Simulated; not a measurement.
# Cl₂H₃InO (built from SMILES O.[Cl][InH][Cl]): a barrier at many levels of theory

Aim: the barrier and energy of one elementary step (In1–O6 tightened, H2–H5 formed, In1–H2 broken, H5–O6 broken) from LDA up to coupled cluster, on fixed structures, to see where each rung fails.

Program: an electronic-structure code, Gaussian basis. Level of theory: single points in def2-TZVPP on PBE0-D4/def2-TZVP structures. These are calculated values, not measurements.

Levels: SPW92, PBE-D4, BLYP-D4, r2SCAN-D4, B97M-V, PBE0-D4, B3LYP-D4, r2SCAN0-D4, BHLYP-D4, CAM-B3LYP-D4, wB97X-V, wB97M-V, B2PLYP, PBE-QIDH, RPA on PBE, Hartree-Fock, MP2, CCSD, CCSD(T). The reference is CCSD(T) at the basis limit, from triple and quadruple zeta. Zero-point energies come from PBE0-D4 vibrations.

Correlated methods freeze the cores. Filled d shells of the heavier atoms are correlated. Core potentials replace the inner electrons past krypton, and spin-orbit coupling is left out. B3LYP uses VWN-RPA correlation. B2PLYP carries no dispersion term here.

80 further runs of the same task are left out: 80 set aside as unsound or not needed.

## 1. The three structures

Charge 0, multiplicity 1. The folders r, ts and p hold the start, the saddle and the end; their coordinates stand in the first inputs.

```csv
pair,r (Å),ts (Å),p (Å)
In1–O6,2.343,2.101,1.964
H2–H5,3.318,0.966,0.751
In1–H2,1.700,2.020,2.727
H5–O6,0.962,1.339,2.993
```

## 2. SPW92/def2-TZVPP

r/in.yaml

```yaml
crystal:
  periodic: [false, false, false]
  atoms:
    - {symbol: In, position_ang: [-0.988794, -0.275047, 0.196301]}
    - {symbol: H, position_ang: [-0.975543, -1.840458, 0.860158]}
    - {symbol: Cl, position_ang: [-0.858505, 0.080336, -2.133011]}
    - {symbol: Cl, position_ang: [-1.833795, 1.598601, 1.279839]}
    - {symbol: H, position_ang: [1.956561, -0.356564, 0.404865]}
    - {symbol: O, position_ang: [1.284998, 0.288979, 0.163012]}
    - {symbol: H, position_ang: [1.415177, 0.504254, -0.771363]}
basis:
  gaussian: {orbitals: def2-TZVPP}
hamiltonian: {xc: lda}
```

ts/in.yaml

```yaml
crystal:
  periodic: [false, false, false]
  atoms:
    - {symbol: In, position_ang: [-0.748626, 0.244904, -0.080614]}
    - {symbol: H, position_ang: [0.069044, -1.405966, 0.747509]}
    - {symbol: Cl, position_ang: [-1.369415, -0.140754, -2.267933]}
    - {symbol: Cl, position_ang: [-2.042718, 1.424582, 1.405569]}
    - {symbol: H, position_ang: [0.837890, -0.852560, 0.560253]}
    - {symbol: O, position_ang: [1.332105, 0.338271, 0.197226]}
    - {symbol: H, position_ang: [1.921821, 0.391623, -0.562209]}
basis:
  gaussian: {orbitals: def2-TZVPP}
hamiltonian: {xc: lda}
```

p/in.yaml

```yaml
crystal:
  periodic: [false, false, false]
  atoms:
    - {symbol: In, position_ang: [-0.453224, 0.645318, -0.222605]}
    - {symbol: H, position_ang: [-0.231984, -1.858926, 0.833225]}
    - {symbol: Cl, position_ang: [-1.270050, -0.324390, -2.153497]}
    - {symbol: Cl, position_ang: [-1.892443, 1.280226, 1.446728]}
    - {symbol: H, position_ang: [0.435849, -1.563975, 1.011034]}
    - {symbol: O, position_ang: [1.464776, 1.034199, -0.060332]}
    - {symbol: H, position_ang: [1.947177, 0.787648, -0.854754]}
basis:
  gaussian: {orbitals: def2-TZVPP}
hamiltonian: {xc: lda}
```

One command serves all of them, each in its own folder.

On the command line:

```sh
dft run in.yaml --threads 4 --pin off --events-out ev --progress --plain --max-ram 9574MiB
```

After this run come: PBE-D4/def2-TZVPP; BLYP-D4/def2-TZVPP; r2SCAN-D4/def2-TZVPP; B97M-V/def2-TZVPP; PBE0-D4/def2-TZVPP; B3LYP-D4/def2-TZVPP; r2SCAN0-D4/def2-TZVPP; BHLYP-D4/def2-TZVPP; CAM-B3LYP-D4/def2-TZVPP; wB97X-V/def2-TZVPP; wB97M-V/def2-TZVPP; B2PLYP/def2-TZVPP; PBE-QIDH/def2-TZVPP; RPA on PBE/def2-TZVPP; CCSD(T)/def2-TZVPP; MP2/def2-QZVPP; SPW92/def2-SVP; PBE-D4/def2-SVP; PBE0-D4/def2-SVP; wB97M-V/def2-SVP; CCSD(T)/def2-SVP; Vibrations of the start structure; Vibrations of the end structure.

Before running it: what results should come out? Wanted: barrier, CCSD(T)/CBS; reverse barrier, CCSD(T)/CBS; step energy, CCSD(T)/CBS; barrier with zero-point energy; step energy with zero-point energy; imaginary mode at the saddle; largest T1 diagnostic.

**Answer**, as computed:

```
                          quantity       value
              barrier, CCSD(T)/CBS    1.612 eV
      reverse barrier, CCSD(T)/CBS    0.920 eV
          step energy, CCSD(T)/CBS   +0.692 eV
    barrier with zero-point energy    1.494 eV
step energy with zero-point energy   +0.547 eV
      imaginary mode at the saddle  1233i cm⁻¹
             largest T1 diagnostic       0.014
```

What this shows: The functionals run from r2SCAN0-D4, off by -0.001 eV, to SPW92, off by -0.310 eV, against CCSD(T)/CBS. By rung, the mean size of the error is: LDA 0.310, GGA 0.221, meta-GGA 0.091, hybrid 0.066, range-separated hybrid 0.021, double hybrid 0.026 eV. PBE-D4 gives a barrier 0.250 eV too low, outside chemical accuracy (1 kcal/mol, 0.043 eV). Every functional without exact exchange puts the barrier too low, the usual mark of self-interaction error, which favours the spread-out density of a saddle. The barrier rises with the share of exact exchange, from BLYP-D4 through B3LYP-D4 to BHLYP-D4 (-0.192, -0.048, +0.144 eV). Hartree-Fock, with no correlation, is off by +0.444 eV. Zero-point motion lowers the barrier by 0.118 eV.

Run times: 151 of the runs behind this (inputs of 2 to 7 atoms) took 0.05 to 79 s of wall time each (median 1.9 s), on 4 threads of Arm Neoverse V2. Among them: CCSD(T)/def2-QZVPP (2 runs, 2 to 3 atoms), 0.15 to 0.75 s each; BLYP-D4/def2-TZVPP (7 runs, 2 to 7 atoms), 0.1 to 1.6 s each; CAM-B3LYP-D4/def2-TZVPP (7 runs, 2 to 7 atoms), 0.1 to 2.3 s each; PBE0-D4/def2-TZVP relaxation (4 runs, 2 to 5 atoms), 0.1 to 13 s each; wB97M-V/def2-TZVPP (7 runs, 2 to 7 atoms), 0.15 to 6.5 s each; PBE0-D4/def2-TZVP (2 runs, 7 atoms), 40 to 49 s each. The times give a sense of scale, and aren't a controlled comparison. The hosts were shared with other jobs. The program was a development build.
